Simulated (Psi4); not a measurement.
# Li2F2 ((LiF)2 ring): PBE/def2-TZVP, part 2 of 2

Psi4 1.11. Earlier steps stand in the parts before.

### Step 3. The triplet at the same level

Input file f2li2.dat:

```
memory 1600 mb

molecule system {
  0 3
  Li
  F 1 r2
  Li 2 r3 1 a3
  F 3 r4 2 a4 1 d4

  r2 = 1.697151
  r3 = 1.70057
  a3 = 84.86288
  r4 = 1.697507
  a4 = 95.08216
  d4 = 0.04102
  symmetry c1
}

set reference uks
set puream true
set e_convergence 1e-09
set d_convergence 1e-08
set scf_type pk
set dft_radial_points 99
set dft_spherical_points 590
set maxiter 200

E, wfn = gradient("pbe/def2-TZVP", return_wfn=True)
oeprop(wfn, "QUADRUPOLE", "MAYER_INDICES", "LOWDIN_CHARGES", title="PBE")
print_variables()
```

Command:

```bash
$ psi4 f2li2.dat f2li2.out -n 1
```

f2li2.out:

```text
Psi4 1.11 release

gradient() will perform analytic gradient computation.

   => Loading Basis Set <=

    Name: DEF2-TZVP
    Role: ORBITAL
    Keyword: BASIS

         ---------------------------------------------------------
                                   SCF
                              UKS Reference
                        1 Threads,   1525 MiB Core
         ---------------------------------------------------------

  ==> Geometry <==

    Molecular point group: c1
    Full point group: C1

    Geometry (in Angstrom), charge = 0, multiplicity = 3:

       Center              X                  Y                   Z               Mass
    ------------   -----------------  -----------------  -----------------  -----------------
         LI          -0.000442025203     0.846275066529    -0.772311787428     7.016003436600
         F           -0.000442025203     0.846275066529     0.924839212572    18.998403162730
         LI          -0.000442025203    -0.847464194038     0.772570889822     7.016003436600
         F            0.000768500045    -0.845835928429    -0.924934897629    18.998403162730

  Running in c1 symmetry.

  Rotational constants: A =      0.91439  B =      0.28236  C =      0.21574 [cm^-1]
  Rotational constants: A =  27412.67845  B =   8465.07691  C =   6467.80857 [MHz]
  Nuclear repulsion =   52.822154602924428

  Charge       = 0
  Multiplicity = 3
  Electrons    = 24
  Nalpha       = 13
  Nbeta        = 11

  ==> Algorithm <==

  SCF Algorithm Type is PK.
  DIIS enabled.
  MOM disabled.
  Fractional occupation disabled.
  Guess Type is SAD.
  Energy threshold   = 1.00e-09
  Density threshold  = 1.00e-08
  Integral threshold = 1.00e-12

  ==> Primary Basis <==

  Basis Set: DEF2-TZVP
    Blend: DEF2-TZVP
    Number of shells: 38
    Number of basis functions: 90
    Number of Cartesian functions: 100
    Spherical Harmonics?: true
    Max angular momentum: 3

  ==> DFT Potential <==

   => LibXC <=

    Version 7.1.2

   => Composite Functional: PBE <=

    PBE GGA Exchange-Correlation Functional

    Deriv               =              1
    GGA                 =           TRUE
    Meta                =          FALSE

    Exchange Hybrid     =          FALSE
    MP2 Hybrid          =          FALSE

   => Exchange Functionals <=

    1.0000     XC_GGA_X_PBE

   => Correlation Functionals <=

    1.0000     XC_GGA_C_PBE

   => LibXC Density Thresholds  <==

    XC_GGA_C_PBE:  1.00E-12
    XC_GGA_X_PBE:  1.00E-15

   => Molecular Quadrature <=

    Radial Scheme          =       TREUTLER
    Pruning Scheme         =           NONE
    Nuclear Scheme         =       TREUTLER

    Blocking Scheme        =         OCTREE
    BS radius alpha        =              1
    Pruning alpha          =              1
    Radial Points          =             99
    Spherical Points       =            590
    Total Points           =         223424
    Total Blocks           =           1749
    Max Points             =            256
    Max Functions          =             88
    Weights Tolerance      =       1.00E-15

  ==> Integral Setup <==

  Using in-core PK algorithm.
   Calculation information:
      Number of atoms:                   4
      Number of AO shells:              38
      Number of primitives:             68
      Number of atomic orbitals:       100
      Number of basis functions:        90

      Integral cutoff                 1.00e-12
      Number of threads:                 1

  Performing in-core PK
  Using 16773120 doubles for integral storage.
  We computed 245072 shell quartets total.
  Whereas there are 274911 unique shell quartets.

  ==> DiskJK: Disk-Based J/K Matrices <==

    J tasked:                  Yes
    K tasked:                   No
    wK tasked:                  No
    Memory [MiB]:              735
    Schwarz Cutoff:          1E-12

  Cached 100.0% of DFT collocation blocks in 0.399 [GiB].

  Minimum eigenvalue in the overlap matrix is 1.2629414443E-02.
  Reciprocal condition number of the overlap matrix is 2.4187438324E-03.
    Using symmetric orthogonalization.

  ==> Pre-Iterations <==

  SCF Guess: Superposition of Atomic Densities via on-the-fly atomic UHF (no occupation information).

   -------------------------
    Irrep   Nso     Nmo
   -------------------------
     A         90      90
   -------------------------
    Total      90      90
   -------------------------

  ==> Iterations <==

                        Total Energy        Delta E     RMS |[F,P]|

   @UKS iter SAD:  -214.04582200305407   -2.14046e+02   0.00000e+00
   @UKS iter   1:  -214.46174387467954   -4.15922e-01   5.49187e-03 DIIS/ADIIS
   @UKS iter   2:  -214.30618307173341    1.55561e-01   9.88326e-03 DIIS/ADIIS
   @UKS iter   3:  -214.44519244462268   -1.39009e-01   4.58736e-03 DIIS/ADIIS
   @UKS iter   4:  -214.38520396490401    5.99885e-02   5.86335e-03 DIIS/ADIIS
   @UKS iter   5:  -214.53824794493039   -1.53044e-01   4.28492e-04 DIIS/ADIIS
   @UKS iter   6:  -214.53296923188776    5.27871e-03   1.19620e-03 DIIS/ADIIS
   @UKS iter   7:  -214.53434822905143   -1.37900e-03   1.05367e-03 DIIS/ADIIS
   @UKS iter   8:  -214.52232409495329    1.20241e-02   1.98950e-03 DIIS/ADIIS
   @UKS iter   9:  -214.52574627014823   -3.42218e-03   1.76926e-03 DIIS/ADIIS
   @UKS iter  10:  -214.52647347017486   -7.27200e-04   1.72817e-03 DIIS/ADIIS
   @UKS iter  11:  -214.52811101315973   -1.63754e-03   1.61092e-03 DIIS/ADIIS
   @UKS iter  12:  -214.53469399173247   -6.58298e-03   1.00391e-03 DIIS/ADIIS
   @UKS iter  13:  -214.53879637109071   -4.10238e-03   4.32571e-05 DIIS
   @UKS iter  14:  -214.53876104689388    3.53242e-05   1.08617e-04 DIIS/ADIIS
   @UKS iter  15:  -214.53872556984615    3.54770e-05   1.31862e-04 DIIS/ADIIS
   @UKS iter  16:  -214.53878057203772   -5.50022e-05   4.40091e-05 DIIS
   @UKS iter  17:  -214.53878526167557   -4.68964e-06   2.78051e-05 DIIS
   @UKS iter  18:  -214.53878824337167   -2.98170e-06   6.66655e-06 DIIS
   @UKS iter  19:  -214.53878841820298   -1.74831e-07   8.60004e-07 DIIS
   @UKS iter  20:  -214.53878841936697   -1.16398e-09   6.07725e-07 DIIS
   @UKS iter  21:  -214.53878842026475   -8.97785e-10   3.46470e-07 DIIS
   @UKS iter  22:  -214.53878842051219   -2.47439e-10   2.50157e-07 DIIS
   @UKS iter  23:  -214.53878842071816   -2.05972e-10   1.06066e-07 DIIS
   @UKS iter  24:  -214.53878842076222   -4.40536e-11   1.83521e-08 DIIS
   @UKS iter  25:  -214.53878842076338   -1.16529e-12   4.11081e-09 DIIS
  Energy and wave function converged.

  ==> Post-Iterations <==

   Electrons on quadrature grid:
      Nalpha   =   13.0000011625 ; deviation = 1.163e-06
      Nbeta    =   11.0000005743 ; deviation = 5.743e-07
      Ntotal   =   24.0000017368 ; deviation = 1.737e-06

   @Spin Contamination Metric:   2.418649854E-03
   @S^2 Expected:                2.000000000E+00
   @S^2 Observed:                2.002418650E+00
   @S   Expected:                1.000000000E+00
   @S   Observed:                1.000000000E+00

    Orbital Energies [Eh]
    ---------------------

    Alpha Occupied:

       1A    -24.324400     2A    -24.324301     3A     -1.884958
       4A     -1.881816     5A     -1.125767     6A     -1.120209
       7A     -0.466906     8A     -0.453434     9A     -0.449764
      10A     -0.435335    11A     -0.428047    12A     -0.406162
      13A     -0.092737

    Alpha Virtual:

      14A     -0.072365    15A     -0.032716    16A      0.006454
      17A      0.007210    18A      0.023543    19A      0.045902
      20A      0.058420    21A      0.082192    22A      0.171164
[... 22 lines of this table left out ...]
      89A     56.037630    90A     56.071039

    Beta Occupied:

       1A    -24.310842     2A    -24.310759     3A     -1.882153
       4A     -1.879033     5A     -1.093326     6A     -1.087160
       7A     -0.436856     8A     -0.421509     9A     -0.414051
      10A     -0.402740    11A     -0.392016

    Beta Virtual:

      12A     -0.385799    13A     -0.057915    14A     -0.027046
      15A     -0.004797    16A      0.028477    17A      0.041385
      18A      0.059284    19A      0.077147    20A      0.096477
[... 22 lines of this table left out ...]
      87A     14.121786    88A     14.350032    89A     56.053521
      90A     56.086878

    Final Occupation by Irrep:
              A
    DOCC [    11 ]
    SOCC [     2 ]
    NA   [    13 ]
    NB   [    11 ]

  @UKS Final Energy:  -214.53878842076338

   => Energetics <=

    Nuclear Repulsion Energy =             52.8221546029244280
    One-Electron Energy =                -403.2523283307601787
    Two-Electron Energy =                 160.3106456177377481
    DFT Exchange-Correlation Energy =     -24.4192603106654076
    Empirical Dispersion Energy =           0.0000000000000000
    VV10 Nonlocal Energy =                  0.0000000000000000
    Total Energy =                       -214.5387884207633817

  UHF NO Occupations:
  HONO-2 :   11  A 1.9990248
  HONO-1 :   12  A 1.0000000
  HONO-0 :   13  A 1.0000000
  LUNO+0 :   14  A 0.0009752
  LUNO+1 :   15  A 0.0000791
  LUNO+2 :   16  A 0.0000764
  LUNO+3 :   17  A 0.0000279

Computation Completed

Properties will be evaluated at   0.000000,   0.000000,   0.000000 [a0]

Properties computed using the SCF density matrix

 Multipole Moments:

 ------------------------------------------------------------------------------------
     Multipole            Electronic (a.u.)      Nuclear  (a.u.)        Total (a.u.)
 ------------------------------------------------------------------------------------

 L = 1.  Multiply by 2.5417464519 to convert [e a0] to [Debye]
 Dipole X            :          0.0014812            0.0005407            0.0020219
 Dipole Y            :          0.0011451            0.0007273            0.0018724
 Dipole Z            :         -0.0016382           -0.0001585           -0.0017966
 Magnitude           :                                                    0.0032897

 ------------------------------------------------------------------------------------

	total time  =         27 seconds =       0.45 minutes

         ------------------------------------------------------------
                                   SCF GRAD
         ------------------------------------------------------------

  ==> Geometry <==

    Molecular point group: c1
    Full point group: C1

    Geometry (in Angstrom), charge = 0, multiplicity = 3:

       Center              X                  Y                   Z               Mass
    ------------   -----------------  -----------------  -----------------  -----------------
         LI          -0.000442025203     0.846275066529    -0.772311787428     7.016003436600
         F           -0.000442025203     0.846275066529     0.924839212572    18.998403162730
         LI          -0.000442025203    -0.847464194038     0.772570889822     7.016003436600
         F            0.000768500045    -0.845835928429    -0.924934897629    18.998403162730

  Nuclear repulsion =   52.822154602924428

  ==> Basis Set <==

  Basis Set: DEF2-TZVP
    Blend: DEF2-TZVP
    Number of shells: 38
    Number of basis functions: 90
    Number of Cartesian functions: 100
    Spherical Harmonics?: true
    Max angular momentum: 3

  ==> DirectJKGrad: Integral-Direct SCF Gradients <==

    Gradient:                    1
    J tasked:                  Yes
    K tasked:                   No
    wK tasked:                  No
    Integrals threads:           1
    Schwarz Cutoff:          1E-12

  ==> DFT Potential <==

   => LibXC <=

    Version 7.1.2

   => Composite Functional: PBE <=

    PBE GGA Exchange-Correlation Functional

    Deriv               =              1
    GGA                 =           TRUE
    Meta                =          FALSE

    Exchange Hybrid     =          FALSE
    MP2 Hybrid          =          FALSE

   => Exchange Functionals <=

    1.0000     XC_GGA_X_PBE

   => Correlation Functionals <=

    1.0000     XC_GGA_C_PBE

   => LibXC Density Thresholds  <==

    XC_GGA_C_PBE:  1.00E-12
    XC_GGA_X_PBE:  1.00E-15

   => Molecular Quadrature <=

    Radial Scheme          =       TREUTLER
    Pruning Scheme         =           NONE
    Nuclear Scheme         =       TREUTLER

    Blocking Scheme        =         OCTREE
    BS radius alpha        =              1
    Pruning alpha          =              1
    Radial Points          =             99
    Spherical Points       =            590
    Total Points           =         223424
    Total Blocks           =           1749
    Max Points             =            256
    Max Functions          =             88
    Weights Tolerance      =       1.00E-15

  -Total Gradient:
     Atom            X                  Y                   Z
    ------   -----------------  -----------------  -----------------
       1       -0.000030882678    -0.027280880185     0.025212123433
       2        0.000042503759    -0.017283687334    -0.019431707821
       3       -0.000030646525     0.027080052369    -0.025178178953
       4        0.000017280272     0.017482009719     0.019400494226

	total time  =          6 seconds =       0.10 minutes

Properties will be evaluated at   0.000000,   0.000000,   0.000000 [a0]

Properties computed using the PBE density matrix

 Multipole Moments:

 ------------------------------------------------------------------------------------
     Multipole            Electronic (a.u.)      Nuclear  (a.u.)        Total (a.u.)
 ------------------------------------------------------------------------------------

 L = 1.  Multiply by 2.5417464519 to convert [e a0] to [Debye]
 Dipole X            :          0.0014812            0.0005407            0.0020219
 Dipole Y            :          0.0011451            0.0007273            0.0018724
 Dipole Z            :         -0.0016382           -0.0001585           -0.0017966
 Magnitude           :                                                    0.0032897

 L = 2.  Multiply by 1.3450342976 to convert [e a0^2] to [Debye ang]
 Quadrupole XX       :        -15.6442579            0.0000294          -15.6442284
 Quadrupole XY       :          0.0340289           -0.0329085            0.0011204
 Quadrupole XZ       :          0.0372280           -0.0359852            0.0012428
[... 5 lines of this table left out ...]
 Traceless ZZ        :        -25.7466637           24.7203957           -1.0262679

 ------------------------------------------------------------------------------------
  Lowdin Charges: (a.u.)
   Center  Symbol    Alpha    Beta     Spin     Total
       1    LI     1.65615  1.17793  0.47822  0.16592
       2     F     4.84366  4.32204  0.52162 -0.16571
       3    LI     1.65670  1.17761  0.47909  0.16569
       4     F     4.84349  4.32242  0.52107 -0.16590

  Total alpha = 13.00000, Total beta = 11.00000, Total charge = -0.00000

  Mayer Bond Indices:

  Total Bond Index:
  Irrep: 1 Size: 4 x 4

                 1                   2                   3                   4

    1     0.00000000000000     0.13672282100783     0.50295468664119     0.13641348200793
    2     0.13672282100783     0.00000000000000     0.13595557362652     0.46698467187549
    3     0.50295468664119     0.13595557362652     0.00000000000000     0.13660247295705
    4     0.13641348200793     0.46698467187549     0.13660247295705     0.00000000000000

  Alpha Contribution:
  Irrep: 1 Size: 4 x 4

                 1                   2                   3                   4

    1     0.00000000000000     0.05805122322361     0.50552650108042     0.05784676985970
    2     0.05805122322361     0.00000000000000     0.05759212268127     0.00054349277372
    3     0.50552650108042     0.05759212268127     0.00000000000000     0.05798293749176
    4     0.05784676985970     0.00054349277372     0.05798293749176     0.00000000000000

  Beta Contribution:
  Irrep: 1 Size: 4 x 4

                 1                   2                   3                   4

    1     0.00000000000000     0.07867159778422    -0.00257181443922     0.07856671214823
    2     0.07867159778422     0.00000000000000     0.07836345094525     0.46644117910177
    3    -0.00257181443922     0.07836345094525     0.00000000000000     0.07861953546529
    4     0.07856671214823     0.46644117910177     0.07861953546529     0.00000000000000

  Atomic Valences:

 #  #
 Irrep: 1
      1:    0.776090989656956
      2:    0.739663066509843
      3:    0.775512733224773
      4:    0.740000626840475

  Variable Map:
  ----------------------------------------------------------------------------
  "CURRENT ENERGY"              =>    -214.538788420763
  "CURRENT REFERENCE ENERGY"    =>    -214.538788420763
  "DD SOLVATION ENERGY"         =>       0.000000000000
  "DFT FUNCTIONAL TOTAL ENERGY" =>    -214.538788420763
  "DFT TOTAL ENERGY"            =>    -214.538788420763
  "DFT VV10 ENERGY"             =>       0.000000000000
  "DFT XC ENERGY"               =>     -24.419260310665
  "GRID ELECTRONS ALPHA"        =>      13.000001162541
  "GRID ELECTRONS BETA"         =>      11.000000574255
  "GRID ELECTRONS TOTAL"        =>      24.000001736795
  "NUCLEAR REPULSION ENERGY"    =>      52.822154602924
  "ONE-ELECTRON ENERGY"         =>    -403.252328330760
  "PCM POLARIZATION ENERGY"     =>       0.000000000000
  "PE ENERGY"                   =>       0.000000000000
  "SCF ITERATION ENERGY"        =>    -214.538788420763
  "SCF ITERATIONS"              =>      25.000000000000
  "SCF TOTAL ENERGY"            =>    -214.538788420763
  "TWO-ELECTRON ENERGY"         =>     160.310645617738
  "XC GRID RADIAL POINTS"       =>      99.000000000000
  "XC GRID SPHERICAL POINTS"    =>     590.000000000000
  "XC GRID TOTAL POINTS"        =>  223424.000000000000

  Array Variable Map:
  ----------------------------------------------------------------------------
  "CURRENT DIPOLE"              =>       0.002021883187 ... -0.001796634168 1 by 3
  "CURRENT GRADIENT"            =>      -0.000030882678 ... 0.019400494226 4 by 3
  "DFT TOTAL GRADIENT"          =>      -0.000030882678 ... 0.019400494226 4 by 3
  "PBE DIPOLE"                  =>       0.002021883187 ... -0.001796634168 1 by 3
  "PBE QUADRUPOLE"              =>     -15.644228405256 ... -18.618971081731 1 by 6
  "SCF DIPOLE"                  =>       0.002021883187 ... -0.001796634168 1 by 3
  "SCF TOTAL ENERGIES"          =>    -214.045822003054 ... -214.538788420763 1 by 26
  "SCF TOTAL GRADIENT"          =>      -0.000030882678 ... 0.019400494226 4 by 3

    Psi4 run time: 0:00:33.33
```

Run time: 35 s. Hardware: 1 thread of Intel Xeon Platinum 8259CL at 2.50GHz (Skylake/Cascade Lake), shared host; peak memory 0.75 GiB.

### Step 4. Summary of results

What follows sums up all 2 parts.

At PBE/def2-TZVP:

```
                                        quantity          value
                           singlet: total energy  -214.78764 Eh
                          singlet: dipole moment         0.01 D
                            singlet: HOMO energy       -6.52 eV
                            singlet: LUMO energy       -0.87 eV
                          singlet: HOMO–LUMO gap        5.65 eV
               singlet: largest force on an atom     0.877 eV/Å
                           triplet: total energy  -214.53879 Eh
                          triplet: dipole moment         0.01 D
     triplet: HOMO energy (highest over α and β)       -2.52 eV
                                   triplet: ⟨S²⟩          2.002
               triplet: largest force on an atom     1.910 eV/Å
vertical energy of the triplet above the singlet       6.771 eV
```

What this shows: At this shape the triplet lies 6.77 eV (156 kcal/mol) above the singlet. The largest force (singlet) is 0.88 eV/Å: the shape isn't a stationary point for this species at this level.
